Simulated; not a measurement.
# AlFe: the cost of one run

Computed with an electronic-structure code (DFT PBE, scalar-relativistic, plane waves, PAW, unless a step's input says otherwise).

### Step 1. The structure to begin with

It takes space group Fm-3m (No. 225, cubic). Conventional cell: a = 4.436 Å, b = 4.436 Å, c = 4.436 Å, α = 90.00°, β = 90.00°, γ = 90.00°. Al (site symmetry m-3m) has 6 Fe at 2.22 Å as nearest neighbours. Around Fe (site symmetry m-3m) lie 6 Al at 2.22 Å.

Coordinates:

```cif
data_structure
_symmetry_space_group_name_H-M 'Fm-3m'
_symmetry_Int_Tables_number 225
_cell_length_a 4.4356
_cell_length_b 4.4356
_cell_length_c 4.4356
_cell_angle_alpha 90.000
_cell_angle_beta 90.000
_cell_angle_gamma 90.000
_cell_volume 87.27
loop_
_atom_site_label
_atom_site_type_symbol
_atom_site_symmetry_multiplicity
_atom_site_Wyckoff_symbol
_atom_site_fract_x
_atom_site_fract_y
_atom_site_fract_z
_atom_site_occupancy
Al1 Al 4 b 0.50000 0.00000 0.00000 1
Fe1 Fe 4 a 0.00000 0.00000 0.00000 1
```

The cell is invented: species swapped into a database cell of WN (Fm-3m, No. 225), with Fe on the W sites and Al on the N sites. Lengths come from tabulated atomic sizes and are only a guess.

### Step 2. A first look at the guess

Contents of input.yaml:

```yaml
crystal:
  lattice:
    - [0.0, 2.21780036, 2.21780036]
    - [2.21780036, 0.0, 2.21780036]
    - [2.21780036, 2.21780036, 0.0]
  atoms:
    - { symbol: Al, position: [0.5, 0.5, 0.5] }
    - { symbol: Fe, position: [0.0, 0.0, 0.0], spin: 4.0 }
basis:
  ecutwfc: 420
kpoints:
  mp_grid: { grid: [6, 6, 6] }
hamiltonian:
  xc: pbe
scf:
  occupations: { method: gaussian, width: 0.1 }
  lower_state_search: "off"
output:
  forces: true
  stress: true
  eigenvalues: true
  populations: true
magnetization:
  spin_polarized: true
```

Run with:

```console
dft run input.yaml --threads 1 --pin off --max-ram 2560MiB --backend cpu --events-out ev --progress --plain --runs-dir out
```

**Question.** How long does this run take on 1 thread of Arm Neoverse V1, shared host, and how much memory does it need?

About 1.6 s, with a peak of 0.26 GiB.
